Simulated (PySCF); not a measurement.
# C5H7NO: a tour of settings

Which settings matter for C5H7NO (`CO[C@@H]1C[C@H]1C#N`)?

Computed with PySCF 2.14.0, with density-fitted response routines of our own, on a single molecule in the gas phase. Atoms count from 0, in the outputs and in this text.

### 1 Starting geometry

14 atoms, charge 0, multiplicity 1; geometry from: GFN2-xTB.

Bonds of the start (Å): C0–O1 1.41, O1–C2 1.38, C2–C3 1.49, C3–C4 1.51, C4–C5 1.42, C5–N6 1.15, C4–C2 1.53, C0–H7 1.10, C0–H8 1.09, C0–H9 1.10, C2–H10 1.09, C3–H11 1.08, C3–H12 1.08, C4–H13 1.08.

### 2 NMR shieldings: B97-2/def2-SVP

The job: settings as JSON, then the geometry in Å.

```
{"job": {"kind": "nmr", "xc": "B97-2", "basis": "def2-SVP", "pop": false, "grid": 1}, "charge": 0, "multiplicity": 1}
C      2.157549     0.153189     0.022128
O      1.106038    -0.694602     0.431526
C     -0.130323    -0.076978     0.427464
C     -1.341626    -0.935294     0.350926
C     -0.955552    -0.105592    -0.855236
C     -1.721117     1.034796    -1.199689
N     -2.325785     1.970520    -1.466100
H      2.237289     1.025033     0.681403
H      3.068595    -0.437624     0.084332
H      2.013283     0.500774    -1.007071
H     -0.178890     0.839026     1.015974
H     -1.189313    -1.999989     0.272387
H     -2.213687    -0.641237     0.914644
H     -0.527140    -0.632494    -1.699831
```

Method: GIAO B97-2/def2-SVP NMR shielding, non-relativistic, gas phase.

Started as:

```
$ OMP_NUM_THREADS=1 python probes_run.py task.json out
```

One launch serves the whole session: the jobs run in the order shown.

The log of the run:

```text
final grid: 53504 points
cycle   1  E = -324.2157622413  dE =  1.030e+00  |g| = 6.376e-01  |ddm| = 4.085e+00
cycle   2  E = -323.9994956621  dE =  2.163e-01  |g| = 1.192e+00  |ddm| = 2.233e+00
cycle   3  E = -324.2941668664  dE = -2.947e-01  |g| = 1.962e-01  |ddm| = 1.558e+00
cycle   4  E = -324.3019700786  dE = -7.803e-03  |g| = 7.118e-02  |ddm| = 2.161e-01
cycle   5  E = -324.3029649730  dE = -9.949e-04  |g| = 1.681e-02  |ddm| = 7.865e-02
cycle   6  E = -324.3030295875  dE = -6.461e-05  |g| = 3.795e-03  |ddm| = 2.480e-02
cycle   7  E = -324.3030326734  dE = -3.086e-06  |g| = 9.787e-04  |ddm| = 5.024e-03
cycle   8  E = -324.3030329025  dE = -2.291e-07  |g| = 1.602e-04  |ddm| = 1.334e-03
cycle   9  E = -324.3030329078  dE = -5.242e-09  |g| = 6.756e-05  |ddm| = 2.777e-04
cycle  10  E = -324.3030329089  dE = -1.131e-09  |g| = 1.247e-05  |ddm| = 9.040e-05
cycle  11  E = -324.3030329089  dE = -3.365e-11  |g| = 5.180e-06  |ddm| = 2.421e-05
converged SCF energy = -324.3030329089

GIAO shielding tensors (ppm)
atom      isotropic    diamagn.    paramagn.     s11        s22        s33       span
  0 C      138.248     243.111    -104.864    111.207    112.827    190.709     79.502
  1 O      304.276     392.423     -88.147    265.849    296.364    350.614     84.765
  2 C      133.545     247.508    -113.963     91.276    111.847    197.513    106.238
  3 C      180.078     254.091     -74.013    156.388    176.385    207.460     51.071
  4 C      192.292     260.845     -68.553    161.075    181.043    234.759     73.684
  5 C       83.889     268.828    -184.939    -23.365    -16.842    291.875    315.240
  6 N        9.777     328.920    -319.143   -155.970   -128.204    313.503    469.473
  7 H       28.586      30.028      -1.442     25.206     26.190     34.361      9.155
  8 H       28.339      28.638      -0.299     24.407     25.791     34.819     10.411
  9 H       28.649      31.354      -2.705     24.819     27.155     33.973      9.153
 10 H       28.784      33.478      -4.693     23.766     28.559     34.029     10.263
 11 H       30.872      31.481      -0.609     25.996     27.683     38.936     12.940
 12 H       31.014      31.621      -0.607     26.004     27.612     39.427     13.423
 13 H       30.964      32.684      -1.721     25.116     28.899     38.876     13.760
```

Wall time 34 s (1 thread, shared host).

The references, computed at this level on geometries of the same kind, shield at (ppm): 1H TMS 31.92, 13C TMS 195.2, 15N NH3 269.2, 17O H2O 341.6. Their shielding less the atom's gives the shift. The references are single molecules in the gas phase, so shifts against H2O, NH3, PH3, H3PO4 or CFCl3 are not on the usual liquid scales and can be off by tens of ppm. Atoms listed in one row are averaged.

```tsv
atoms	environment	σ (ppm)	δ (ppm)
C5	nitrile carbon	83.9	111.3
C2	three-membered-ring carbon	133.5	61.6
C0	methyl carbon bonded to O	138.2	56.9
C3	three-membered-ring carbon	180.1	15.1
C4	three-membered-ring carbon	192.3	2.9
H7, H8, H9	hydrogen on a methyl carbon bonded to O	28.52	3.40
H10	hydrogen on a three-membered-ring carbon	28.78	3.14
H11	hydrogen on a three-membered-ring carbon	30.87	1.05
H13	hydrogen on a three-membered-ring carbon	30.96	0.96
H12	hydrogen on a three-membered-ring carbon	31.01	0.91
O1	ether oxygen	304.3	37.3
N6	nitrile nitrogen	9.8	259.4
```

Ring of atoms C2, C3, C4: NICS(0) -40.7, NICS(1) -8.2, NICS(1)zz -19.4 ppm (means of both faces).

In rings of three or four atoms NICS is ruled by the nearby σ bonds, so it says little on aromaticity.

The fields below are evaluated on a grid from the run's orbitals.

Frontier orbitals at B97-2/def2-SVP, with the share of their density that lies nearest to each atom:

```tsv
orbital	energy (eV)	lies on
HOMO	-7.39	O1 40 %; C4 16 %; N6 12 %
LUMO	0.86	N6 32 %; C5 29 %; H13 15 %
```

ELF in a plane through or near 5 of the atoms.

Ten even steps from '0' (0.00) to '9' (0.99):
```
0000000000000000000000000000
0000000000000000000000000000
0000000000000000000000000000
0000000000000000000000000000
0000000000000004651000000000
0000000001310017873000000000
0000000015872017876520000000
0000364006985147126740000000
0002999836338447446410000000
0004999946877447675100000000
0001688661412788455310000000
0000112357600466797653100000
0000000168710112627575310000
0000000036610001565876530000
0000000001000001467358750000
0000000000000000247899740000
0000000000000000025787410000
0000000000000000002342000000
0000000000000000000000000000
0000000000000000000000000000
```
The map spans 11.3 Å across and 9.6 Å up, centred on the molecule. Atoms in the plane (x, y in Å): C0 (-2.2, -0.2), O1 (-1.2, 0.8), C3 (1.3, 1.2), C5 (1.9, -1.3), N6 (2.5, -2.2).

On the surface of density 0.002 e/bohr³ the electrostatic potential runs from -1.87 V near N6 to 1.20 V near H13.

### 3 Shielding tensors: HF/6-311+G(2d,p)

The job, as its differences from that of step 2:

```diff
@@ -1,2 +1,2 @@
-{"job": {"kind": "nmr", "xc": "B97-2", "basis": "def2-SVP", "pop": false, "grid": 1}, "charge": 0, "multiplicity": 1}
+{"job": {"kind": "nmr", "xc": "HF", "basis": "6-311+G(2d,p)", "pop": false, "gauge": [10, 10, 10], "scf": {"max_cycle": 85}}, "charge": 0, "multiplicity": 1}
 C      2.157549     0.153189     0.022128
```

Method: common gauge origin HF/6-311+G(2d,p) NMR shielding, non-relativistic, gas phase.

The log of the run:

```text
final grid: 115848 points
cycle   1  E = -322.6024239305  dE =  1.821e+00  |g| = 7.509e-01  |ddm| = 3.644e+00
cycle   2  E = -322.6926008908  dE = -9.018e-02  |g| = 5.743e-01  |ddm| = 1.135e+00
cycle   3  E = -322.7583984413  dE = -6.580e-02  |g| = 1.025e-01  |ddm| = 5.776e-01
cycle   4  E = -322.7615249987  dE = -3.127e-03  |g| = 4.047e-02  |ddm| = 1.814e-01
cycle   5  E = -322.7619253957  dE = -4.004e-04  |g| = 8.635e-03  |ddm| = 6.644e-02
cycle   6  E = -322.7619524259  dE = -2.703e-05  |g| = 3.521e-03  |ddm| = 2.036e-02
cycle   7  E = -322.7619572153  dE = -4.789e-06  |g| = 1.109e-03  |ddm| = 9.860e-03
cycle   8  E = -322.7619577902  dE = -5.749e-07  |g| = 3.735e-04  |ddm| = 2.761e-03
cycle   9  E = -322.7619578987  dE = -1.085e-07  |g| = 1.708e-04  |ddm| = 9.332e-04
cycle  10  E = -322.7619579333  dE = -3.467e-08  |g| = 8.542e-05  |ddm| = 4.365e-04
cycle  11  E = -322.7619579451  dE = -1.177e-08  |g| = 2.879e-05  |ddm| = 2.631e-04
cycle  12  E = -322.7619579462  dE = -1.063e-09  |g| = 9.160e-06  |ddm| = 9.674e-05
cycle  13  E = -322.7619579462  dE = -5.548e-11  |g| = 2.822e-06  |ddm| = 3.691e-05
converged SCF energy = -322.7619579462

GIAO shielding tensors (ppm)
atom      isotropic    diamagn.    paramagn.     s11        s22        s33       span
  0 C      240.257     930.208    -689.951    133.232    264.872    322.667    189.435
  1 O      307.599     580.987    -273.388    129.826    256.806    536.164    406.338
  2 C      261.683     945.835    -684.152    110.892    287.849    386.307    275.415
  3 C      104.619    -167.063     271.682    -11.613     82.871    242.599    254.212
  4 C      133.502     -91.292     224.794     50.314    101.509    248.683    198.369
  5 C       58.190     246.917    -188.727    -66.008    -23.661    264.238    330.246
  6 N      -43.620     205.709    -249.329   -302.423   -217.298    388.862    691.285
  7 H      204.160    1378.116   -1173.955     42.001    283.680    286.800    244.798
  8 H       82.401     439.370    -356.969    -65.793    105.528    207.469    273.262
  9 H       16.289     -50.026      66.315   -100.936      5.437    144.366    245.303
 10 H      206.548    1355.284   -1148.736     16.746    273.568    329.330    312.584
 11 H      -94.025    -900.306     806.281   -221.048   -167.809    106.782    327.830
 12 H       -1.583    -206.776     205.193   -139.854    -35.158    170.263    310.117
 13 H      -89.374    -889.430     800.056   -215.590   -165.775    113.244    328.834
```

Run time: 17 s. Hardware: 1 thread, shared host.

It converged, yet the result is unsound: a common gauge origin replaces GIAOs, so the shieldings depend on where the origin lies. Its shieldings differ from those of step 2 (B97-2/def2-SVP) by up to 178 ppm (H10).

[end of part 1 of 2]
